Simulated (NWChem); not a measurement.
System: cyclopentadiene (C5H6); SMILES C1=CCC=C1

```xyz
11

C      0.7318     0.0000    -0.9906
C      1.1755     0.0000     0.2850
C      0.0000     0.0000     1.2097
C     -1.1755     0.0000     0.2850
C     -0.7318     0.0000    -0.9906
H      1.3535     0.0000    -1.8880
H      2.2158     0.0000     0.6134
H      0.0000     0.8809     1.8794
H      0.0000    -0.8809     1.8794
H     -2.2158     0.0000     0.6134
H     -1.3535     0.0000    -1.8880
```
Atoms are numbered in this order, from 1.

All runs: NWChem. Pople sets run with spherical d functions. The geometry was optimised at PBE0/def2-SVP. Total energies compare along this basis series because the functional is fixed.

```csv
level,basis functions,energy (Ha),highest occupied level (eV),orbital gap (eV),dipole (D)
B3LYP/STO-3G,31,-191.7332,-4.19,6.23,0.53
B3LYP/3-21G,57,-193.0371,…,…,0.54
B3LYP/6-31G*,82,-194.0969,-5.74,5.45,0.46
B3LYP/6-31+G*,102,-194.1063,-6.05,5.34,0.52
B3LYP/def2-SVP,100,-193.9635,-6.01,5.44,0.52
B3LYP/def2-SVPD,148,-193.9734,-6.15,5.36,0.49
B3LYP/def2-TZVP,191,-194.1767,-6.10,5.35,0.47
```

**Question.** What belongs in the gaps?

**Answer.** 
- B3LYP/3-21G, highest occupied level (eV): -5.83
- B3LYP/3-21G, orbital gap (eV): 5.58
